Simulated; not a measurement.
# Ni: a trial structure relaxed, part 2 of 2

Where does Ni go from the start given, iodine type (Cmce, No. 64)?

DFT PBE, scalar-relativistic, plane waves, PAW.

## 4. Relaxing cell and atoms

The input, input.yaml:

```yaml
crystal:
  lattice:
    - [0.0, 1.7586952304, 1.7586952304]
    - [1.7586952304, 0.0, 1.7586952304]
    - [1.7586952304, 1.7586952304, 0.0]
  atoms:
    - { symbol: Ni, position: [0.5, 0.5, 0.5], spin: 0.77 }
basis:
  ecutwfc: 420
kpoints:
  mp_grid: { grid: [20, 20, 20] }
hamiltonian:
  xc: pbe
scf:
  occupations: { method: gaussian, width: 0.1 }
output:
  forces: true
  stress: true
  eigenvalues: true
  populations: true
magnetization:
  spin_polarized: true
relax:
  adjacent_minimum: "off"
  f_tol: 0.01
  max_steps: 80
  cell: { stress_tol: 0.05 }
```

Output (excerpt; [...] marks lines left out):

```text
Warning: RAYON_NUM_THREADS=1 ignored (pool sized by the plan → 1); use --threads N
[...]
Pseudopotentials: kind: paw
Pseudopotential: Ni, paw, valence charge 18, recommended cutoff 420 eV (normal), Ni.paw
Functional definition: PBE
[...]
Crystal: 1 atoms, lattice volume = 10.879 Å³
Basis set: ecut = 420 eV, 181 PW (Γ), exchange–correlation on 36×36×36 points (8 copies of the dense FFT grid, shifted against one another)
Bands: 14, of which v1, the nominal top of the filled ones, is band 9 counted from 1 (8 counted from 0)
Symmetry: 48 space group operations
Space group: Fm-3m (ITA 225), of the structure as read, at distance tolerance 2.2e-5 Å
Magnetic group: BNS 225.116 (UNI 1618), of the structure as read, at distance tolerance 2.2e-5 Å
k-points: 256 of 8000
[...]
Starting moments: Σ|m| = 0.77 μB on 1 of 1 site
[...]
       -0.000000      -0.003537      -0.000000
       -0.000000      -0.000000      -0.003537
  P = ⅓ Tr σ = -0.0035 GPa (-0.035 kbar)
--- Band table (eV; the first three rows and the last of 512) ---
  k-point 0 ↑: bands = ["-85.5177", "-45.7750", "-45.7750", "-45.7750", "9.0437", "15.6958", "15.6958", "15.6958", "16.8878", "16.8878", "41.6453", "45.6086", "45.6086", "45.6086"]
[...]
--- Relaxed structure (3 steps of the walk, 3 accepted, 1 SCFs on fresh bases) ---
  F+E_penalty+E_count = -5839.72561724 eV   max|allowed force component| = 0.000e0 eV/Å   (the final SCF, on the basis selected at the relaxed cell)
  cell:  # Å, volume = 10.8900 Å³
    - [-1.2319206357852788e-34, 1.7592683797023192, 1.7592683797023192]
    - [1.7592683797023192, -1.0726902597572915e-34, 1.7592683797023192]
    - [1.7592683797023192, 1.7592683797023192, 7.961518801399358e-35]
  atoms:
    - { symbol: Ni, position: [0.49999999999999994, 0.49999999999999994, 0.49999999999999994] }
--- Löwdin populations: 1 site ---
  site symbol       q [e]    m [muB]
     0     Ni     17.7788     0.6689
  spilling = 0.012287 (of n_electrons = 18.000000)
```

Wall time 31 s (1 thread of an Arm CPU, shared host); peak memory 0.31 GiB.

The steps of the relaxation:

| step | E - E(step 1) (eV/cell) | largest force component (eV/Å) | pressure (GPa) | volume (Å³) |
| --- | --- | --- | --- | --- |
| 1 | 0.0000 | 0.0000 | 0.19 | 10.88 |
| 2 | 0.0000 | 0.0000 | 0.10 | 10.88 |
| 3 | 0.0000 | 0.0000 | 0.00 | 10.89 |
| 4 | 0.0000 | 0.0000 | 0.00 | 10.89 |

Step 1 is the start. Step 4 repeats the geometry before it on a plane-wave basis chosen anew for that cell, so its energy need not be comparable with the rows above.

Lengths and angles in the start's conventional setting:

|  | before | after | change |
| --- | --- | --- | --- |
| a (Å) | 3.517 | 3.519 | 0.0 % |
| b (Å) | 3.517 | 3.519 | 0.0 % |
| c (Å) | 3.517 | 3.519 | 0.0 % |
| volume (Å³/atom) | 10.88 | 10.89 | +0.1 % |
| shortest distance (Å) | 2.487 | 2.488 | 0.0 % |
| space group (0.01 Å) | Fm-3m | Fm-3m | same |

Forces and stress were held to the start's 48 operations: a distortion of lower symmetry was not tested.

Per atom:

| atom | moment in the atom's sphere (μB) | Löwdin electrons |
| --- | --- | --- |
| Ni1 | 0.68 | 17.78 |

The Löwdin counts miss 0.22 of the 18 electrons, which the atomic orbitals do not span, so they are no charges.

## 5. Results

What follows sums up all 2 parts. Changes of volume or cell count from the first structure of part 1.

| quantity | value |
| --- | --- |
| cell (conventional) | a = 3.519 Å, b = 3.519 Å, c = 3.519 Å, α = 90.00°, β = 90.00°, γ = 90.00° |
| space group | Fm-3m (No. 225) |
| volume | 10.89 Å³/atom |
| gap on the mesh | none (metal) |
| largest moment | 0.68 μB |

**Reading.** The structure ended in another space group than at the start: Cmce to Fm-3m.
